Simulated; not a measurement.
# LuSF: the cost of one run

Method: DFT PBE, scalar-relativistic, plane waves, PAW.

### Step 1. Starting point

The structure is trigonal, space group R-3m (No. 166). The conventional cell has a = 3.975 Å, b = 3.975 Å, c = 24.629 Å, α = 90.00°, β = 90.00°, γ = 120.00°. Around Lu (site symmetry -3m) lie 6 F at 2.29 Å and 2 S at 2.68 Å. Lu (site symmetry -3m) has 6 S at 2.70 Å as nearest neighbours. S (site symmetry 3m) has 4 Lu at 2.68 to 2.70 Å as nearest neighbours. F (site symmetry 3m) has 3 Lu at 2.29 Å and 3 F at 2.29 Å as nearest neighbours.

As a file:

```cif
data_structure
_symmetry_space_group_name_H-M 'P 1'
_symmetry_Int_Tables_number 1
_cell_length_a 3.9746
_cell_length_b 3.9746
_cell_length_c 8.5243
_cell_angle_alpha 76.518
_cell_angle_beta 76.518
_cell_angle_gamma 60.000
_cell_volume 112.32
loop_
_atom_site_label
_atom_site_type_symbol
_atom_site_fract_x
_atom_site_fract_y
_atom_site_fract_z
_atom_site_occupancy
Lu1 Lu 0.50000 0.50000 0.50000 1
Lu2 Lu 0.00000 0.00000 0.00000 1
S1 S 0.60890 0.60890 0.17330 1
S2 S 0.39110 0.39110 0.82670 1
F1 F 0.83270 0.83270 0.50190 1
F2 F 0.16730 0.16730 0.49810 1
```

The structure comes from the Crystallography Open Database.

### Step 2. The base run

input.yaml

```yaml
crystal:
  lattice:
    - [-1.9873, 3.4421045699, 0.0]
    - [-3.9746, 0.0, 0.0]
    - [-1.9873, 1.14736819, 8.2096666667]
  atoms:
    - { symbol: Lu, position: [0.5, 0.5, 0.5] }
    - { symbol: Lu, position: [0.0, 0.0, 0.0] }
    - { symbol: S, position: [0.6089, 0.6089, 0.1733] }
    - { symbol: S, position: [0.3911, 0.3911, 0.8267] }
    - { symbol: F, position: [0.8327, 0.8327, 0.5019] }
    - { symbol: F, position: [0.1673, 0.1673, 0.4981] }
basis:
  ecutwfc: 500
  fft_grid_basis: typed
kpoints:
  mp_grid: { grid: [9, 9, 8] }
hamiltonian:
  xc: pbe
  pseudopotentials: { kind: paw }
scf:
  occupations: { method: gaussian, width: 0.05 }
output:
  forces: true
  stress: true
  eigenvalues: true
  bader: true
  write_density: true
  volumetric_format: npy
  elf: true
```

Run with:

```bash
$ dft run input.yaml --threads 2 --pin off --max-ram 4096MiB --backend cpu --events-out ev --progress --plain --runs-dir out
```

**Question.** How long does this run take on 2 threads of Arm Neoverse N1, shared host, and how much memory does it need?

About 2.1 min, with a peak of 0.98 GiB.
